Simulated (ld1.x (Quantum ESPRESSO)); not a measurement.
# A PAW potential for actinium, from input to tests, part 2 of 2

Task: generate the file, and judge it by its errors in other configurations, its logarithmic derivatives, its ghosts and its cutoff.

ld1.x (Quantum ESPRESSO) 7.5; PBE, scalar-relativistic. Earlier steps stand in the parts before.

### 3 Testing the new file in other configurations

Ac.test.in reads:

```
 &input
   title='Ac', zed=89., rel=1, dft='PBE', iswitch=2,
   config='[Rn] 5f-2 6d1 7s2 7p0'
 /
 &test
   file_pseudo='Ac.UPF', nconf=8,
   configts(1)='6s2 6p6 6d1 7s2 7p0',
   configts(2)='6s2 6p6 6d1 7s1 7p0',
   configts(3)='6s2 6p6 6d1 7s0 7p0',
   configts(4)='6s2 6p6 6d0 7s0 7p0',
   configts(5)='6s2 6p6 6d1 7s1.5 7p0',
   configts(6)='6s2 6p5 6d1 7s2 7p0',
   configts(7)='6s2 6p6 6d2 7s1 7p0',
   configts(8)='6s2 6p6 6d0 7s2 7p1'
 /
```

The run is started by

```console
$ ld1.x < Ac.test.in > Ac.test.out
```

Ac.test.out, the pseudopotential blocks:

```text
     ---------------------- Testing the pseudopotential ----------------------

     Ac
     scalar relativistic calculation

     atomic number is 89.00   valence charge is 11.00
     dft =SLA  PW   PBX  PBC   lsd =0 sic =0 latt =0  beta=0.20 tr2=1.0E-14
     mesh =1289 r(mesh) = 100.62127 xmin = -7.00 dx = 0.01250

     n l     nl             e AE (Ry)        e PS (Ry)    De AE-PS (Ry)
     1 0     6S   1( 2.00)       -2.98315       -2.98301       -0.00014
     2 1     6P   1( 6.00)       -1.47887       -1.47880       -0.00008
     3 2     6D   1( 1.00)       -0.16552       -0.16551       -0.00002
     2 0     7S   1( 2.00)       -0.28994       -0.28992       -0.00002
     3 1     7P   1( 0.00)       -0.08705       -0.08705        0.00000

     eps = 6.1E-15  iter =  6

     Etot =  -51407.762214 Ry,  -25703.881107 Ha, -699438.236826 eV
     Etotps =  -937.452341 Ry,    -468.726171 Ha,  -12754.688873 eV

     Ekin =     122.064807 Ry,      61.032403 Ha,    1660.776298 eV
     Encl =    -215.854645 Ry,    -107.927323 Ha,   -2936.852064 eV
     Ehrt =      45.932259 Ry,      22.966129 Ha,     624.940215 eV
     Ecxc =    -889.594761 Ry,    -444.797381 Ha,  -12103.553323 eV
     (Ecc =      -0.933465 Ry,      -0.466732 Ha,     -12.700435 eV)

     ---------------------- End of pseudopotential test ----------------------

     ---------------------- Testing the pseudopotential ----------------------

     Ac
     [...]
     n l     nl             e AE (Ry)        e PS (Ry)    De AE-PS (Ry)
     1 0     6S   1( 2.00)       -3.40813       -3.40940        0.00127
     2 1     6P   1( 6.00)       -1.90167       -1.90214        0.00047
     3 2     6D   1( 1.00)       -0.54736       -0.54745        0.00009
     2 0     7S   1( 1.00)       -0.63738       -0.63757        0.00020
     3 1     7P   1( 0.00)       -0.37786       -0.37783       -0.00003

     eps = 3.8E-15  iter = 12

     Etot =  -51407.302174 Ry,  -25703.651087 Ha, -699431.977665 eV
     Etotps =  -936.992093 Ry,    -468.496046 Ha,  -12748.426873 eV
     dEtot_ae =       0.460040 Ry
     dEtot_ps =       0.460248 Ry,   Delta E=      -0.000209 Ry

     [...]
     ---------------------- End of pseudopotential test ----------------------

     ---------------------- Testing the pseudopotential ----------------------

     Ac
     [...]
     n l     nl             e AE (Ry)        e PS (Ry)    De AE-PS (Ry)
     1 0     6S   1( 2.00)       -3.90100       -3.90220        0.00120
     2 1     6P   1( 6.00)       -2.38775       -2.38796        0.00021
     3 2     6D   1( 1.00)       -0.98186       -0.98184       -0.00002
     2 0     7S   1( 0.00)       -1.02311       -1.02286       -0.00025
     3 1     7P   1( 0.00)       -0.70823       -0.70810       -0.00013

     eps = 6.2E-15  iter = 13

     Etot =  -51406.475331 Ry,  -25703.237666 Ha, -699420.727891 eV
     Etotps =  -936.164899 Ry,    -468.082450 Ha,  -12737.172332 eV
     dEtot_ae =       1.286883 Ry
     dEtot_ps =       1.287442 Ry,   Delta E=      -0.000559 Ry

     [...]
     ---------------------- End of pseudopotential test ----------------------

     ---------------------- Testing the pseudopotential ----------------------

     Ac
     [...]
     n l     nl             e AE (Ry)        e PS (Ry)    De AE-PS (Ry)
     1 0     6S   1( 2.00)       -4.56986       -4.57083        0.00096
     2 1     6P   1( 6.00)       -3.03126       -3.03141        0.00015
     3 2     6D   1( 0.00)       -1.53791       -1.53782       -0.00009
     2 0     7S   1( 0.00)       -1.49917       -1.49694       -0.00223
     3 1     7P   1( 0.00)       -1.10854       -1.10806       -0.00048

     eps = 6.3E-15  iter = 21

     Etot =  -51405.219910 Ry,  -25702.609955 Ha, -699403.647019 eV
     Etotps =  -934.909499 Ry,    -467.454750 Ha,  -12720.091748 eV
     dEtot_ae =       2.542304 Ry
     dEtot_ps =       2.542842 Ry,   Delta E=      -0.000538 Ry

     [...]
     ---------------------- End of pseudopotential test ----------------------

     ---------------------- Testing the pseudopotential ----------------------

     Ac
     [...]
     n l     nl             e AE (Ry)        e PS (Ry)    De AE-PS (Ry)
     1 0     6S   1( 2.00)       -3.18600       -3.18653        0.00053
     2 1     6P   1( 6.00)       -1.68111       -1.68128        0.00017
     3 2     6D   1( 1.00)       -0.34897       -0.34898        0.00001
     2 0     7S   1( 1.50)       -0.45845       -0.45853        0.00007
     3 1     7P   1( 0.00)       -0.22664       -0.22661       -0.00002

     eps = 6.8E-15  iter =  9

     Etot =  -51407.575664 Ry,  -25703.787832 Ha, -699435.698682 eV
     Etotps =  -937.265726 Ry,    -468.632863 Ha,  -12752.149838 eV
     dEtot_ae =       0.186550 Ry
     dEtot_ps =       0.186616 Ry,   Delta E=      -0.000066 Ry

     [...]
     ---------------------- End of pseudopotential test ----------------------

     ---------------------- Testing the pseudopotential ----------------------

     Ac
     [...]
     n l     nl             e AE (Ry)        e PS (Ry)    De AE-PS (Ry)
     1 0     6S   1( 2.00)       -3.66385       -3.67339        0.00955  !
     2 1     6P   1( 5.00)       -2.11617       -2.12140        0.00523  !
     3 2     6D   1( 1.00)       -0.67522       -0.67665        0.00143
     2 0     7S   1( 2.00)       -0.72415       -0.72515        0.00100
     3 1     7P   1( 0.00)       -0.42828       -0.42819       -0.00009

     eps = 5.3E-15  iter = 18

     Etot =  -51405.975018 Ry,  -25702.987509 Ha, -699413.920785 eV
     Etotps =  -935.661708 Ry,    -467.830854 Ha,  -12730.326064 eV
     dEtot_ae =       1.787196 Ry
     dEtot_ps =       1.790633 Ry,   Delta E=      -0.003437 Ry

     [...]
     ---------------------- End of pseudopotential test ----------------------

     ---------------------- Testing the pseudopotential ----------------------

     Ac
     [...]
     n l     nl             e AE (Ry)        e PS (Ry)    De AE-PS (Ry)
     1 0     6S   1( 2.00)       -2.92288       -2.92385        0.00097
     2 1     6P   1( 6.00)       -1.42566       -1.42588        0.00022
     3 2     6D   1( 2.00)       -0.13536       -0.13534       -0.00002
     2 0     7S   1( 1.00)       -0.26757       -0.26766        0.00009
     3 1     7P   1( 0.00)       -0.07790       -0.07787       -0.00003

     eps = 7.8E-15  iter = 15

     Etot =  -51407.633965 Ry,  -25703.816983 Ha, -699436.491910 eV
     Etotps =  -937.323774 Ry,    -468.661887 Ha,  -12752.939624 eV
     dEtot_ae =       0.128249 Ry
     dEtot_ps =       0.128567 Ry,   Delta E=      -0.000318 Ry

     [...]
     ---------------------- End of pseudopotential test ----------------------

     ---------------------- Testing the pseudopotential ----------------------

     Ac
     [...]
     n l     nl             e AE (Ry)        e PS (Ry)    De AE-PS (Ry)
     1 0     6S   1( 2.00)       -3.15573       -3.15654        0.00082
     2 1     6P   1( 6.00)       -1.63919       -1.63962        0.00043
     3 2     6D   1( 0.00)       -0.27350       -0.27362        0.00012
     2 0     7S   1( 2.00)       -0.37223       -0.37237        0.00014
     3 1     7P   1( 1.00)       -0.14244       -0.14243       -0.00002

     eps = 1.1E-15  iter = 13

     Etot =  -51407.657733 Ry,  -25703.828866 Ha, -699436.815285 eV
     Etotps =  -937.348076 Ry,    -468.674038 Ha,  -12753.270271 eV
     dEtot_ae =       0.104481 Ry
     dEtot_ps =       0.104265 Ry,   Delta E=       0.000216 Ry

     [...]
     ---------------------- End of pseudopotential test ----------------------
```

Energies count from the reference configuration 6s2 6p6 6d1 7s2 7p0; the error is all-electron less pseudo.

```csv
valence configuration,charge,ΔE all-electron (eV),error AE − PS (meV)
6s2 6p6 6d1 7s1 7p0,+1,6.259,-2.8
6s2 6p6 6d1 7s0 7p0,+2,17.509,-7.6
6s2 6p6 6d0 7s0 7p0,+3,34.590,-7.3
6s2 6p6 6d1 7s1.5 7p0,+0.5,2.538,-0.9
6s2 6p5 6d1 7s2 7p0,+1,24.316,-47
6s2 6p6 6d2 7s1 7p0,0,1.745,-4.3
6s2 6p6 6d0 7s2 7p1,0,1.422,+2.9
```

### 4 Logarithmic derivatives

Taken from the files of the generation run. The phase is arctan(r·u′/u) with u = r·R, unwrapped, with energies in Ry. A pole is an energy at which the radial function vanishes at the test radius. The pseudo phase is shifted by a multiple of π to meet the all-electron one at the reference energy. Levels narrower than the energy grid can be missing from the poles. Left out: s, p, where the overlap operator is not positive , so their phases aren't trusted. The last column is the largest difference on the grid between −1 and +1 Ry.

| channel | radius (bohr) | reference (Ry) | poles AE | poles PS | window around the reference with phases within 0.05 rad (Ry) | largest difference near zero (rad) |
| --- | --- | --- | --- | --- | --- | --- |
| d | 3.51 | -0.17 | 0.54, 4.92 | 0.54, 4.39 | below 2.1 | 0.000 |
| f | 3.51 | 0.50 | 0.14, 3.03 | 0.15, 3.03 | 0.1 to 1.2 | 0.406 |

Phases (rad) along the scan:

| E (Ry) | f AE | f PS | d AE | d PS |
| --- | --- | --- | --- | --- |
| -5.00 | 1.447 | 1.447 | 1.440 | 1.440 |
| -4.48 | 1.440 | 1.441 | 1.432 | 1.432 |
| -3.96 | 1.433 | 1.433 | 1.422 | 1.422 |
| -3.44 | 1.423 | 1.424 | 1.410 | 1.410 |
| -2.92 | 1.412 | 1.413 | 1.395 | 1.394 |
| -2.40 | 1.397 | 1.398 | 1.373 | 1.373 |
| -1.88 | 1.377 | 1.379 | 1.341 | 1.341 |
| -1.36 | 1.348 | 1.350 | 1.285 | 1.284 |
| -0.84 | 1.296 | 1.302 | 1.148 | 1.148 |
| -0.32 | 1.132 | 1.159 | 0.256 | 0.256 |
| 0.20 | -1.655 | -1.642 | -1.403 | -1.403 |
| 0.72 | -1.966 | -1.964 | -1.625 | -1.625 |
| 1.24 | -2.707 | -2.661 | -1.747 | -1.748 |
| 1.76 | -4.239 | -4.215 | -1.925 | -1.935 |
| 2.28 | -4.562 | -4.557 | -2.598 | -2.754 |
| 2.80 | -4.678 | -4.677 | -4.160 | -4.272 |
| 3.32 | -4.751 | -4.751 | -4.498 | -4.548 |
| 3.84 | -4.821 | -4.819 | -4.609 | -4.649 |
| 4.36 | -4.927 | -4.913 | -4.668 | -4.709 |
| 4.88 | -5.244 | -5.125 | -4.709 | -4.760 |

### 5 Plane-wave convergence, by spherical Bessel functions

This step uses the generator's waves and projectors in a separate script. Basis: spherical Bessel functions vanishing at 20 bohr, q² up to the cutoff; potential fixed at the reference.

No cutoffs are read. The overlap operator is not positive in s, p (lowest eigenvalue -19.082), so the test is not defined there. The ghost test is not conclusive.

### 6 What came out

This closing draws on all 2 parts.

| quantity | value |
| --- | --- |
| cutoffs | not determined |
| bound ghosts | not determined |
| largest test error (AE − PS) | -47 meV, for 6s2 6p5 6d1 7s2 7p0 |
| largest phase difference near zero energy, channels read | 0.406 rad |
| lowest eigenvalue of the overlap (Bessel basis) | -19.082 (s) |

In words: The overlap operator is not positive definite in s, p, so a plane-wave run would break down once the basis is large enough. The worst unpolarised test, 6s2 6p5 6d1 7s2 7p0, is off by 47 meV on 24.3 eV; by total energies transferability rates as fair. No cutoffs are read. Ghosts could not be judged. Of the channels read, f scatters worst near zero energy, by up to 0.41 rad. All of this concerns the isolated atom, not yet a solid.

The run behind this took 5.2 s of wall time on one thread of Intel Xeon Platinum 8488C. The machine was shared with other jobs.
